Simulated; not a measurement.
# Zr3SnSe: one candidate of a structure search

Aim: relax a trial structure of Zr3SnSe and see where it ends.

Computed with an electronic-structure code (DFT PBE, scalar-relativistic, plane waves, PAW, unless a step's input says otherwise).

3 further runs of the same task are left out: 2 that didn't finish, 1 set aside as unsound or not needed.

### 1 The starting structure

The structure is cubic, space group Pm-3m (No. 221). Conventional cell: a = 4.838 Å, b = 4.838 Å, c = 4.838 Å, α = 90.00°, β = 90.00°, γ = 90.00°. Zr (site symmetry 4/mmm) is surrounded by 2 Se at 2.42 Å. Sn (site symmetry m-3m) is surrounded by 12 Zr at 3.42 Å. Around Se (site symmetry m-3m) lie 6 Zr at 2.42 Å.

Coordinates:

```xyz
5
Lattice="4.8381 0.0000 0.0000 0.0000 4.8381 0.0000 0.0000 0.0000 4.8381" Properties=species:S:1:pos:R:3 pbc="T T T"
Zr    0.0000    2.4190    2.4190
Zr    2.4190    0.0000    2.4190
Zr    2.4190    2.4190    0.0000
Sn    0.0000    0.0000    0.0000
Se    2.4190    2.4190    2.4190
```

The cell is invented: random cell by space group and Wyckoff sites (Pm-3m, No. 221). The dimensions are guesses.

### 2 Probe: one point on a coarse mesh

File input.yaml:

```yaml
crystal:
  lattice:
    - [4.83805063, 0.0, 0.0]
    - [0.0, 4.83805063, 0.0]
    - [0.0, 0.0, 4.83805063]
  atoms:
    - { symbol: Zr, position: [0.0, 0.5, 0.5] }
    - { symbol: Zr, position: [0.5, 0.0, 0.5] }
    - { symbol: Zr, position: [0.5, 0.5, 0.0] }
    - { symbol: Sn, position: [0.0, 0.0, 0.0] }
    - { symbol: Se, position: [0.5, 0.5, 0.5] }
basis:
  ecutwfc: 420
kpoints:
  mp_grid: { grid: [4, 4, 4] }
hamiltonian:
  xc: pbe
scf:
  occupations: { method: gaussian, width: 0.1 }
  lower_state_search: "off"
output:
  forces: true
  stress: true
  eigenvalues: true
```

On the command line:

```bash
$ dft run input.yaml --threads 1 --pin off --max-ram 2560MiB --backend cpu --events-out ev --progress --plain --runs-dir out
```

The log of the run, cut to the lines that bear on the results:

```text
Warning: RAYON_NUM_THREADS=1 ignored (pool sized by the plan → 1); use --threads N
[...]
Pseudopotentials: kind: paw
Pseudopotential: Zr, paw, valence charge 12, recommended cutoff 420 eV (normal), Zr.paw
Pseudopotential: Sn, paw, valence charge 14, recommended cutoff 420 eV (normal), Sn.paw
Pseudopotential: Se, paw, valence charge 16, recommended cutoff 420 eV (normal), Se.paw
Functional definition: PBE
[...]
Crystal: 5 atoms, lattice volume = 113.243 Å³
Basis set: ecut = 420 eV, 2205 PW (Γ), exchange–correlation on 72×72×72 points (8 copies of the dense FFT grid, shifted against one another)
Bands: 40, of which v1, the nominal top of the filled ones, is band 33 counted from 1 (32 counted from 0)
[...]
SCF converged after 7 iterations
Free energy (F): -24045.301392 eV
[...]
E sigma→0 (E₀):  -24045.287170 eV
Entropy (-TS):   -0.028443 eV (-5.689 meV/atom)
Fermi energy:    13.678827 eV
[...]
--- Forces (eV/Å), atoms counted from 1 ---
  atom   1  Zr     0.00000000     0.00000000     0.00000000
  atom   2  Zr     0.00000000    -0.00000000    -0.00000000
  atom   3  Zr     0.00000000     0.00000000     0.00000000
  atom   4  Sn    -0.00000000     0.00000000    -0.00000000
  atom   5  Se     0.00000000    -0.00000000     0.00000000
[...]
--- Stress (GPa, compression-positive) ---
        9.948288       0.000000       0.000000
        0.000000       9.948288       0.000000
        0.000000       0.000000       9.948288
  P = ⅓ Tr σ = 9.9483 GPa (99.483 kbar)
--- Band table (eV; the first three rows and the last of 10) ---
[...]
```

Run time: 6.1 s. Hardware: 1 thread of Intel Xeon at 2.70GHz, shared host; peak memory 0.43 GiB.

The probe gives pressure 9.9 GPa, largest force 0.00 eV/Å, gap on this mesh none (metal). A guess like this is first relaxed loosely on the coarse mesh.

### 3 A loose first relaxation

Edit input.yaml of step 2 so:

```diff
@@ -24 +24,6 @@
   eigenvalues: true
+relax:
+  adjacent_minimum: "off"
+  f_tol: 0.04
+  max_steps: 70
+  cell: { stress_tol: 0.4 }
```

On the command line:

```bash
$ dft run input.yaml --threads 1 --pin off --max-ram 2560MiB --backend cpu --events-out ev --progress --plain --runs-dir out
```

The log of the run:

```text
Warning: RAYON_NUM_THREADS=1 ignored (pool sized by the plan → 1); use --threads N
Engine: dft, x86_64-unknown-linux-gnu
[... 5 set-up lines as earlier in the session ...]
  parameter kappa = 0.804
  parameter beta = 0.06672455060314922
  exchange = pbe_x(kappa = kappa, mu = beta*pi^2/3)
  correlation = pbe_c(beta = beta)
Crystal: 5 atoms, lattice volume = 113.243 Å³
Basis set: ecut = 420 eV, 2205 PW (Γ), exchange–correlation on 72×72×72 points (8 copies of the dense FFT grid, shifted against one another)
Bands: 40, of which v1, the nominal top of the filled ones, is band 33 counted from 1 (32 counted from 0)
Symmetry: 48 space group operations
Space group: Pm-3m (ITA 221), of the structure as read, at distance tolerance 4.8e-5 Å
k-points: 10 of 64
Non-local potential: Zr, projectors of the file, l = 0: 3, l = 1: 2, l = 2: 2, l = 3: 2
Non-local potential: Sn, projectors of the file, l = 0: 2, l = 1: 2, l = 2: 2, l = 3: 2
Non-local potential: Se, projectors of the file, l = 0: 2, l = 1: 2, l = 2: 3, l = 3: 1
PAW form: soft (Blöchl's): semilocal exchange-correlation on the pseudo side does not see the compensation charge
PAW one-centre angular grid: Zr, 590 points (default); XC on 64 Gauss nodes
PAW one-centre angular grid: Sn, 590 points (default); XC on 64 Gauss nodes
PAW one-centre angular grid: Se, 590 points (default); XC on 64 Gauss nodes
Initial density: superposition of atomic densities (neutral atoms: chi_scale 0, normalization atom), corrected by the library's trained network
Initial wavefunctions: pseudopotential atomic-orbital guess
Functional: x = pbe(κ = 0.804, μ = 0.2195149727645171), c = pbe(β = 0.06672455060314922)
SCF iter   1: F=—  HF=-24045.300380 eV  |F-HF|=—  |Δ(HF+E_count)|=         —  Δρ=5.30e-3  dr2=1.73e-2  ethr=1.77e-3  ⟨swp⟩=5.7  Hψ=1589  notcnv=0
preconditioner: auto → Kerker (q_TF=auto, 2.494 Å⁻¹)  [metal: Δε(μ)=0.066 eV  Ē_g=6.034 eV  σ=0.100 eV  W_gap=0.32  n_scr=26 (ndim 8)  ℏωp=16.4 eV  f_vac=0.000  D(μ)=5.58/eV (n_scr^D=56)]
SCF iter   2: F=—  HF=-24045.300915 eV  |F-HF|=—  |Δ(HF+E_count)|=   5.35e-4  Δρ=3.25e-3  dr2=7.56e-3  ethr=2.62e-5  ⟨swp⟩=1.4  Hψ=511  notcnv=0
SCF iter   3: F=—  HF=-24045.301354 eV  |F-HF|=—  |Δ(HF+E_count)|=   4.39e-4  Δρ=4.21e-4  dr2=1.71e-4  ethr=1.15e-5  ⟨swp⟩=2.2  Hψ=514  notcnv=0
SCF iter   4: F=—  HF=-24045.301367 eV  |F-HF|=—  |Δ(HF+E_count)|=   1.36e-5  Δρ=1.19e-4  dr2=2.03e-5  ethr=2.60e-7  ⟨swp⟩=2.0  Hψ=719  notcnv=0
SCF iter   5: F=—  HF=-24045.301392 eV  |F-HF|=—  |Δ(HF+E_count)|=   2.50e-5  Δρ=5.48e-5  dr2=4.89e-6  ethr=3.07e-8  ⟨swp⟩=2.0  Hψ=712  notcnv=0
SCF iter   6: F=—  HF=-24045.301392 eV  |F-HF|=—  |Δ(HF+E_count)|=   7.31e-7  Δρ=2.07e-5  dr2=5.57e-7  ethr=7.41e-9  ⟨swp⟩=2.0  Hψ=715  notcnv=0
SCF iter   7: F=-24045.301392 eV  HF=-24045.301392 eV  |F-HF|=1.90e-8  |Δ(HF+E_count)|=   4.69e-8  Δρ=6.01e-6  dr2=4.05e-8  ethr=1.52e-10  ⟨swp⟩=7.5  Hψ=1630  notcnv=0
SCF 1 converged in 7 iterations: F = -24045.301392 eV  dr2 = 4.05e-8
relax step   1: F+E_penalty+E_count = -24045.30139158 eV  Δ(F+E_penalty+E_count) = +0.000e0 eV  max|allowed force component| = 2.958e-29 eV/Å  Δτ_max = 0.0000 Å  P = +9.948 GPa  Ω = 113.243 Å³  (7 SCF iters, dr2 threshold 1.00e-7 eV, accepted)
Crystal: 5 atoms, lattice volume = 129.573 Å³
Basis set: ecut = 420 eV, 2517 PW (Γ), exchange–correlation on 72×72×72 points (8 copies of the dense FFT grid, shifted against one another)
Initial density: handed on by an earlier stage of this run
Initial wavefunctions: those handed on with the density
iter 1 solved again at ethr=3.59e-4 eV; its pass at ethr=3.10e-3 eV (dr2=2.37e-1 eV) is discarded
SCF iter   1: F=—  HF=-24045.591148 eV  |F-HF|=—  |Δ(HF+E_count)|=         —  Δρ=7.20e-3  dr2=2.38e-1  ethr=3.59e-4  ⟨swp⟩=1.0  Hψ=2337  notcnv=0
preconditioner: auto → Resta (q_TF=auto, 2.438 Å⁻¹)  ε∞=8.7  [insulator: Δε(μ)=0.185 eV  Ē_g=5.510 eV  σ=0.100 eV  W_gap=0.70  n_scr=26 (ndim 8)  ℏωp=15.3 eV  f_vac=0.000  D(μ)=5.42/eV (n_scr^D=32)  ε∞_Penn≈8.7]
SCF iter   2: F=—  HF=-24045.543201 eV  |F-HF|=—  |Δ(HF+E_count)|=   4.79e-2  Δρ=3.94e-3  dr2=6.40e-2  ethr=3.59e-4  ⟨swp⟩=2.0  Hψ=453  notcnv=0
SCF iter   3: F=—  HF=-24045.529296 eV  |F-HF|=—  |Δ(HF+E_count)|=   1.39e-2  Δρ=8.44e-4  dr2=1.87e-3  ethr=9.70e-5  ⟨swp⟩=2.0  Hψ=771  notcnv=0  defer=1
SCF iter   4: F=—  HF=-24045.527008 eV  |F-HF|=—  |Δ(HF+E_count)|=   2.29e-3  Δρ=5.39e-4  dr2=5.79e-4  ethr=2.84e-6  ⟨swp⟩=2.0  Hψ=741  notcnv=0  defer=2
SCF iter   5: F=—  HF=-24045.526857 eV  |F-HF|=—  |Δ(HF+E_count)|=   1.51e-4  Δρ=1.57e-4  dr2=6.27e-5  ethr=8.78e-7  ⟨swp⟩=2.0  Hψ=698  notcnv=0  defer=2
SCF iter   6: F=—  HF=-24045.526782 eV  |F-HF|=—  |Δ(HF+E_count)|=   7.56e-5  Δρ=3.17e-5  dr2=2.16e-6  ethr=9.51e-8  ⟨swp⟩=2.0  Hψ=710  notcnv=0  defer=2
SCF iter   7: F=-24045.526781 eV  HF=-24045.526781 eV  |F-HF|=6.15e-8  |Δ(HF+E_count)|=   7.83e-7  Δρ=7.61e-6  dr2=1.07e-7  ethr=7.58e-10  ⟨swp⟩=9.8  Hψ=1979  notcnv=0
SCF 2 converged in 7 iterations: F = -24045.526781 eV  dr2 = 1.07e-7
relax step   2: F+E_penalty+E_count = -24045.52678101 eV  Δ(F+E_penalty+E_count) = -2.254e-1 eV  max|allowed force component| = 5.811e-29 eV/Å  Δτ_max = 0.0000 Å  P = -3.820 GPa  Ω = 129.573 Å³  energy of the carried Pulay correction = -2.797e-3 eV  (7 SCF iters, dr2 threshold 5.00e-7 eV, accepted)
Crystal: 5 atoms, lattice volume = 124.590 Å³
Basis set: ecut = 420 eV, 2469 PW (Γ), exchange–correlation on 72×72×72 points (8 copies of the dense FFT grid, shifted against one another)
iter 1 solved again at ethr=2.45e-5 eV; its pass at ethr=3.10e-3 eV (dr2=1.62e-2 eV) is discarded
SCF iter   1: F=—  HF=-24045.602719 eV  |F-HF|=—  |Δ(HF+E_count)|=         —  Δρ=2.01e-3  dr2=1.66e-2  ethr=2.45e-5  ⟨swp⟩=1.2  Hψ=2017  notcnv=0
preconditioner: auto → Kerker (q_TF=auto, 2.454 Å⁻¹)  [metal: Δε(μ)=0.060 eV  Ē_g=5.617 eV  σ=0.100 eV  W_gap=0.31  n_scr=26 (ndim 8)  ℏωp=15.6 eV  f_vac=0.000  D(μ)=5.49/eV (n_scr^D=56)]
SCF iter   2: F=—  HF=-24045.599759 eV  |F-HF|=—  |Δ(HF+E_count)|=   2.96e-3  Δρ=1.10e-3  dr2=4.83e-3  ethr=2.45e-5  ⟨swp⟩=1.9  Hψ=425  notcnv=0
SCF iter   3: F=—  HF=-24045.598580 eV  |F-HF|=—  |Δ(HF+E_count)|=   1.18e-3  Δρ=2.45e-4  dr2=1.98e-4  ethr=7.32e-6  ⟨swp⟩=2.0  Hψ=463  notcnv=0
SCF iter   4: F=—  HF=-24045.598508 eV  |F-HF|=—  |Δ(HF+E_count)|=   7.17e-5  Δρ=8.50e-5  dr2=1.64e-5  ethr=2.99e-7  ⟨swp⟩=2.0  Hψ=702  notcnv=0
SCF iter   5: F=—  HF=-24045.598500 eV  |F-HF|=—  |Δ(HF+E_count)|=   7.67e-6  Δρ=3.88e-5  dr2=3.99e-6  ethr=2.49e-8  ⟨swp⟩=2.1  Hψ=670  notcnv=0
SCF iter   6: F=-24045.598499 eV  HF=-24045.598499 eV  |F-HF|=1.99e-7  |Δ(HF+E_count)|=   1.18e-6  Δρ=1.38e-5  dr2=3.90e-7  ethr=7.58e-10  ⟨swp⟩=4.5  Hψ=1964  notcnv=0
SCF 3 converged in 6 iterations: F = -24045.598499 eV  dr2 = 3.90e-7
relax step   3: F+E_penalty+E_count = -24045.59849911 eV  Δ(F+E_penalty+E_count) = -7.172e-2 eV  max|allowed force component| = 1.449e-29 eV/Å  Δτ_max = 0.0000 Å  P = -0.620 GPa  Ω = 124.590 Å³  energy of the carried Pulay correction = -1.984e-3 eV  (6 SCF iters, dr2 threshold 5.00e-7 eV, accepted)
Crystal: 5 atoms, lattice volume = 123.667 Å³
iter 1 solved again at ethr=9.53e-7 eV; its pass at ethr=3.10e-3 eV (dr2=6.29e-4 eV) is discarded
SCF iter   1: F=—  HF=-24045.600475 eV  |F-HF|=—  |Δ(HF+E_count)|=         —  Δρ=3.99e-4  dr2=6.78e-4  ethr=9.53e-7  ⟨swp⟩=2.0  Hψ=1944  notcnv=0
preconditioner: auto → Kerker (q_TF=auto, 2.457 Å⁻¹)  [metal: Δε(μ)=0.018 eV  Ē_g=5.649 eV  σ=0.100 eV  W_gap=0.10  n_scr=26 (ndim 8)  ℏωp=15.7 eV  f_vac=0.000  D(μ)=5.55/eV (n_scr^D=56)]
SCF iter   2: F=—  HF=-24045.600357 eV  |F-HF|=—  |Δ(HF+E_count)|=   1.17e-4  Δρ=2.14e-4  dr2=1.89e-4  ethr=9.53e-7  ⟨swp⟩=1.9  Hψ=426  notcnv=0
SCF iter   3: F=—  HF=-24045.600298 eV  |F-HF|=—  |Δ(HF+E_count)|=   5.98e-5  Δρ=5.16e-5  dr2=9.44e-6  ethr=2.87e-7  ⟨swp⟩=2.0  Hψ=459  notcnv=0
SCF iter   4: F=—  HF=-24045.600295 eV  |F-HF|=—  |Δ(HF+E_count)|=   2.45e-6  Δρ=1.72e-5  dr2=7.12e-7  ethr=1.43e-8  ⟨swp⟩=2.3  Hψ=567  notcnv=0
SCF iter   5: F=-24045.600295 eV  HF=-24045.600295 eV  |F-HF|=1.67e-7  |Δ(HF+E_count)|=   2.24e-7  Δρ=7.30e-6  dr2=1.30e-7  ethr=7.58e-10  ⟨swp⟩=5.3  Hψ=1673  notcnv=0
SCF 4 converged in 5 iterations: F = -24045.600295 eV  dr2 = 1.30e-7
relax step   4: F+E_penalty+E_count = -24045.60029477 eV  Δ(F+E_penalty+E_count) = -1.796e-3 eV  max|allowed force component| = 9.976e-30 eV/Å  Δτ_max = 0.0000 Å  P = +0.054 GPa  Ω = 123.667 Å³  energy of the carried Pulay correction = -1.830e-3 eV  (5 SCF iters, dr2 threshold 5.00e-7 eV, accepted)
Initial wavefunctions: pseudopotential atomic-orbital guess (no wavefunctions were taken with the density)
iter 1 solved again at ethr=3.44e-8 eV; its pass at ethr=3.10e-3 eV (dr2=2.27e-5 eV) is discarded
SCF iter   1: F=—  HF=-24045.600783 eV  |F-HF|=—  |Δ(HF+E_count)|=         —  Δρ=5.32e-4  dr2=8.84e-6  ethr=3.44e-8  ⟨swp⟩=3.6  Hψ=2793  notcnv=0
preconditioner: auto → Kerker (q_TF=auto, 2.457 Å⁻¹)  [metal: Δε(μ)=0.008 eV  Ē_g=5.651 eV  σ=0.100 eV  W_gap=0.05  n_scr=26 (ndim 8)  ℏωp=15.7 eV  f_vac=0.000  D(μ)=5.54/eV (n_scr^D=56)]
SCF iter   2: F=—  HF=-24045.601810 eV  |F-HF|=—  |Δ(HF+E_count)|=   1.03e-3  Δρ=2.70e-4  dr2=2.37e-6  ethr=1.34e-8  ⟨swp⟩=1.0  Hψ=400  notcnv=0
SCF iter   3: F=—  HF=-24045.602168 eV  |F-HF|=—  |Δ(HF+E_count)|=   3.58e-4  Δρ=8.61e-6  dr2=2.38e-8  ethr=3.59e-9  ⟨swp⟩=1.5  Hψ=455  notcnv=0
SCF iter   4: F=—  HF=-24045.602168 eV  |F-HF|=—  |Δ(HF+E_count)|=   2.41e-7  Δρ=2.38e-6  dr2=8.32e-9  ethr=4.85e-12  ⟨swp⟩=6.9  Hψ=1774  notcnv=0
SCF iter   5: F=-24045.602168 eV  HF=-24045.602168 eV  |F-HF|=1.27e-10  |Δ(HF+E_count)|=   5.80e-9  Δρ=9.40e-7  dr2=1.68e-9  ethr=4.85e-12  ⟨swp⟩=4.0  Hψ=1356  notcnv=0
SCF 5 converged in 5 iterations: F = -24045.602168 eV  dr2 = 1.68e-9
relax step   5: F+E_penalty+E_count = -24045.60216788 eV  Δ(F+E_penalty+E_count) = -1.873e-3 eV  max|allowed force component| = 1.275e-29 eV/Å  Δτ_max = 0.0000 Å  P = +0.056 GPa  Ω = 123.667 Å³  stress off target by 5.59e-2 GPa  SCF on the basis re-selected at this cell (its energy is not comparable with the rows above)  (5 SCF iters)
basis re-selected at this cell: Δ(F+E_penalty+E_count) = -1.873e-3 eV, ΔP = +0.002 GPa vs the last step (what re-selecting the basis moved, of the pressure what is left beyond the Pulay correction that the steps carried, after the strain that the cell walked since its last selection, with what the two solves' SCF thresholds leave and, on support functions, any second-order correction that the steps lacked; it is no measure of the basis error at this ecutwfc). This SCF's stress stands 5.59e-2 GPa from its target on what of the cell is left free (relax.cell.stress_tol is 4.00e-1 GPa) and its largest allowed force component is 1.28e-29 eV/Å (relax.f_tol is 4.00e-2 eV/Å): within both
SCF converged after 5 iterations
Free energy (F): -24045.602168 eV
Harris-Foulkes:  -24045.602168 eV  (|F-HF|=1.27e-10)
Internal energy: -24045.574457 eV  (E = F + TS)
E sigma→0 (E₀):  -24045.588313 eV
Entropy (-TS):   -0.027711 eV (-5.542 meV/atom)
Fermi energy:    12.309234 eV
--- Per-component energies (eV) ---
  E_band       = -778.966242
  E_kinetic    = 1307.925211
  E_local      = -5854.959147  (includes V_loc(G=0)·N_el)
  E_nonlocal   = -386.806897
  E_hartree    = 2651.560228
  E_xc         = -971.509236
  E_vxc        = -767.205743  (∫ρ·V_xc dr)
  E_paw        = -14912.416269  (= ΣΔE_a)
  E_vpaw       = -381.037489  (= ΣTr[D̂ρ^β])
  E_aug_tail   = -0.000532  (compensation charges beyond the density's cutoff)
  E_ewald      = -5879.367817
  E_smearing   = -0.027711  (= −TS)
  E_closure    = -0.000000  (closes the sum)
  Σ components = -24045.602168   (vs F -24045.602168, Δ=0.00e0)
--- Forces (eV/Å), atoms counted from 1 ---
  atom   1  Zr     0.00000000     0.00000000    -0.00000000
  atom   2  Zr    -0.00000000     0.00000000    -0.00000000
  atom   3  Zr    -0.00000000    -0.00000000    -0.00000000
  atom   4  Sn     0.00000000     0.00000000     0.00000000
  atom   5  Se    -0.00000000    -0.00000000     0.00000000
  max |Σ_I F_I| component: 6.11e-30 eV/Å
--- Stress (GPa, compression-positive) ---
        0.055881       0.000000       0.000000
        0.000000       0.055881      -0.000000
        0.000000      -0.000000       0.055881
  P = ⅓ Tr σ = 0.0559 GPa (0.559 kbar)
--- Band table (eV; the first three rows and the last of 10) ---
  k-point 0: bands = ["-37.1103", "-37.1103", "-37.0857", "-36.7939", "-36.7939", "-36.7939", "-36.7534", "-36.7534", "-15.3682", "-15.3682", "-15.3682", "-15.0565", "-15.0565", "-15.0565", "-15.0146", "-15.0146", "-15.0146", "-8.9816", "-8.9816", "-8.9816", "-8.9761", "-8.9761", "-3.4695", "4.5265", "8.1530", "8.1530", "8.1530", "10.2498", "10.2498", "10.2498", "10.7674", "10.7674", "12.3134", "12.3134", "12.3134", "13.1961", "13.3147", "13.3147", "13.6638", "13.6638"]
  k-point 1: bands = ["-37.1103", "-37.0990", "-37.0746", "-36.7939", "-36.7939", "-36.7939", "-36.7768", "-36.7534", "-15.3497", "-15.3497", "-15.3473", "-15.0648", "-15.0648", "-15.0585", "-15.0581", "-15.0255", "-15.0255", "-8.9815", "-8.9807", "-8.9807", "-8.9753", "-8.9747", "-3.2028", "4.7111", "6.9674", "7.9134", "7.9134", "9.6495", "10.2997", "10.2997", "10.3636", "11.2045", "11.9685", "12.5241", "12.5241", "13.3407", "13.3507", "13.7306", "14.4692", "14.4692"]
  k-point 2: bands = ["-37.1103", "-37.0953", "-37.0519", "-36.8043", "-36.7939", "-36.7939", "-36.7939", "-36.7534", "-15.3285", "-15.3285", "-15.3182", "-15.1096", "-15.0794", "-15.0794", "-15.0605", "-15.0326", "-15.0326", "-8.9815", "-8.9797", "-8.9797", "-8.9746", "-8.9734", "-2.9069", "4.7978", "6.2548", "7.7220", "7.7220", "8.5894", "10.2462", "10.2462", "10.4965", "11.9193", "12.6721", "13.0373", "13.0793", "13.0793", "13.3672", "13.3756", "13.8634", "14.5299"]
  k-point 9: bands = ["-37.0517", "-37.0517", "-37.0517", "-36.8318", "-36.8318", "-36.7939", "-36.7939", "-36.7939", "-15.7400", "-15.1953", "-15.1953", "-15.1953", "-15.0883", "-15.0883", "-14.9675", "-14.9675", "-14.9675", "-8.9824", "-8.9824", "-8.9824", "-8.9723", "-8.9723", "-1.7298", "5.2950", "5.3000", "5.3000", "5.3000", "10.3340", "10.3340", "10.3340", "11.9020", "11.9020", "11.9020", "12.4817", "12.4817", "12.4817", "13.7562", "14.2750", "14.2750", "15.5122"]
--- Relaxed structure (4 steps of the walk, 4 accepted, 1 SCFs on fresh bases) ---
  F+E_penalty+E_count = -24045.60216788 eV   max|allowed force component| = 1.275e-29 eV/Å   (the final SCF, on the basis selected at the relaxed cell)
  cell:  # Å, volume = 123.6673 Å³
    - [4.98216721992713, -1.861732279574328e-33, -3.0814879110195774e-33]
    - [-1.861732279574328e-33, 4.98216721992713, 1.2839532962581572e-34]
    - [-1.79753461476142e-33, 1.2839532962581572e-34, 4.98216721992713]
  atoms:
    - { symbol: Zr, position: [-4.395463812878112e-36, 0.5, 0.5] }
    - { symbol: Zr, position: [0.5, 8.91532754502517e-37, 0.5] }
    - { symbol: Zr, position: [0.5, 0.5, -3.317331179639425e-37] }
    - { symbol: Sn, position: [1.7996521649125135e-35, -2.1147986269823605e-36, 1.1195992731068706e-36] }
    - { symbol: Se, position: [0.5, 0.5, 0.5] }
```

Run time: 29 s. Hardware: 1 thread of Intel Xeon at 2.70GHz, shared host; peak memory 0.45 GiB.

The steps of the relaxation:

```
step  E - E(step 1) (eV/cell)  largest force component (eV/Å)  pressure (GPa)  volume (Å³)
   1                   0.0000                          0.0000            9.95       113.24
   2                  -0.2254                          0.0000           -3.82       129.57
   3                  -0.2971                          0.0000           -0.62       124.59
   4                  -0.2989                          0.0000            0.05       123.67
   5                  -0.3008                          0.0000            0.06       123.67
```

Step 1 is the start. Step 5 repeats the geometry before it on a plane-wave basis chosen anew for that cell, so its energy need not be comparable with the rows above.

|  | before | after | change |
| --- | --- | --- | --- |
| a (Å) | 4.838 | 4.982 | +3.0 % |
| b (Å) | 4.838 | 4.982 | +3.0 % |
| c (Å) | 4.838 | 4.982 | +3.0 % |
| volume (Å³/atom) | 22.65 | 24.73 | +9.2 % |
| shortest distance (Å) | 2.419 | 2.491 | +3.0 % |
| space group (0.01 Å) | Pm-3m | Pm-3m | same |

Forces and stress were held to the start's 48 operations: a distortion of lower symmetry was not tested.

### 4 Spin check on a coarse mesh

File input.yaml:

```yaml
crystal:
  lattice:
    - [4.9821672199, 0.0, 0.0]
    - [0.0, 4.9821672199, 0.0]
    - [0.0, 0.0, 4.9821672199]
  atoms:
    - { symbol: Zr, position: [0.0, 0.5, 0.5], spin: 1.0 }
    - { symbol: Zr, position: [0.5, 0.0, 0.5], spin: 1.0 }
    - { symbol: Zr, position: [0.5, 0.5, 0.0], spin: 1.0 }
    - { symbol: Sn, position: [0.0, 0.0, 0.0] }
    - { symbol: Se, position: [0.5, 0.5, 0.5] }
basis:
  ecutwfc: 420
kpoints:
  mp_grid: { grid: [4, 4, 4] }
hamiltonian:
  xc: pbe
scf:
  occupations: { method: gaussian, width: 0.1 }
  lower_state_search: "off"
output:
  forces: true
  stress: true
  eigenvalues: true
  populations: true
magnetization:
  spin_polarized: true
```

On the command line:

```bash
$ dft run input.yaml --threads 1 --pin off --max-ram 2560MiB --backend cpu --events-out ev --progress --plain --runs-dir out
```

The log of the run, cut to the lines that bear on the results:

```text
[...]
SCF converged after 15 iterations
Magnetization: 0.0000 μB (33.0000 up, 33.0000 down)
Absolute magnetization: 0.0000 μB (∫|ρ↑−ρ↓|, with the PAW one-centre terms)
Spin contamination: 0.0000 ħ² per cell (⟨S²⟩ above its minimum at these occupations)
[...]
       -0.000000       0.055954       0.000000
        0.000000       0.000000       0.055954
  P = ⅓ Tr σ = 0.0560 GPa (0.560 kbar)
--- Band table (eV; the first three rows and the last of 20) ---
[...]
--- Löwdin populations: 5 sites ---
  site symbol       q [e]    m [muB]
     0     Zr     11.7652     0.0000
     1     Zr     11.7652     0.0000
     2     Zr     11.7652     0.0000
     3     Sn     14.4789    -0.0000
     4     Se     15.8167    -0.0000
  spilling = 0.006193 (of n_electrons = 66.000000)
```

Run time: 18 s. Hardware: 1 thread of Intel Xeon at 2.70GHz, shared host; peak memory 0.48 GiB.

Per atom:

| atom | Löwdin electrons |
| --- | --- |
| Zr1 | 11.77 |
| Zr2 | 11.77 |
| Zr3 | 11.77 |
| Sn4 | 14.48 |
| Se5 | 15.82 |

The Löwdin counts miss 0.41 of the 66 electrons, which the atomic orbitals do not span, so they are no charges.

The same cell is solved with trial moments on Zr. The largest site moment that stays is 0.00 μB and the cell's total 0.00 μB. The workflow keeps spin only above 0.25 μB on a site, so the next run goes without spin.

(Continued in part 2 of 4.)
